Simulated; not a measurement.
**CO on a two-dimensional sheet of TePtSe of the 1T type: a probe moved over the surface at fixed height**

Computed with an electronic-structure code (DFT PBE+D3(BJ), scalar-relativistic, plane waves, PAW, unless a step's input says otherwise).

### 1 The starting structure

The structure is trigonal, space group P3m1 (No. 156). Conventional cell: a = 3.613 Å, b = 3.613 Å, c = 32.000 Å, α = 90.00°, β = 90.00°, γ = 120.00°. Pt (site symmetry 3m) has 3 Se at 2.59 Å and 3 Te at 2.59 Å as nearest neighbours. Se (site symmetry 3m) is surrounded by 3 Pt at 2.59 Å. Te (site symmetry 3m) has 3 Pt at 2.59 Å as nearest neighbours.

As a file:

```
Pt Se Te
1.0
     3.61338    0.00000    0.00000
    -1.80669    3.12928    0.00000
     0.00000    0.00000   32.00000
Pt Se Te
1 1 1
Direct
  0.00000 0.00000 0.50000
  0.33333 0.66667 0.54789
  0.66667 0.33333 0.45211
```

### 6 Setting up the map

Atoms count from 1 in the order of the input.

CO (O end down) is moved over the surface cell at a fixed height above a rigid substrate; the origin of the map has the adsorbate above Se2; the height is held at 2.90 Å.

First coordinate, position of O4 along the first surface vector, from above Se2: 6 values from 0.000 to 0.833, periodic. Second coordinate, position of O4 along the second surface vector, from above Se2: 6 values from 0.000 to 0.833, periodic.

Nothing else is relaxed. Points are written as (first, second).

The two vectors of the plane (Å): (3.847, 0.000, 0.000); (-1.923, 3.331, 0.000).

(The set-up runs are not shown.)

### 7 Grid point (0/6, 0/6) of the map's two axes

File input.yaml:

```yaml
crystal:
  lattice:
    - [3.8468048612, 0.0, 0.0]
    - [-1.9234024306, 3.3314307332, 0.0]
    - [0.0, 0.0, 21.2824599804]
  atoms:
    - { symbol: Pt, position: [0.0, 0.0, 0.2550918819] }
    - { symbol: Se, position: [0.3333333333, 0.6666666667, 0.3163384302] }
    - { symbol: Te, position: [0.6666666667, 0.3333333333, 0.1879481979] }
    - { symbol: O, position: [0.3333333333, 0.6666666667, 0.4526008736] }
    - { symbol: C, position: [0.3333333333, 0.6666666667, 0.5066359805] }
basis:
  ecutwfc: 420
kpoints:
  mp_grid: { grid: [9, 9, 1] }
hamiltonian:
  xc: pbe
  dispersion: d3bj
scf:
  occupations: { method: gaussian, width: 0.05 }
output:
  forces: true
  eigenvalues: true
  write_density: true
  write_potential: true
  elf: true
  volumetric_format: npy
efield:
  axis: 3
  dipole_correction: true
  ramp_width: 0.04
```

The run is started by

```console
dft run input.yaml --threads 1 --pin off --max-ram 3072MiB --backend cpu --events-out ev --progress --plain --runs-dir out
```

**Question.** How long does this run take on 1 thread of Intel Xeon Platinum 8488C (Sapphire Rapids), shared host, and how much memory does it need?

About 13 s, with a peak of 0.55 GiB.
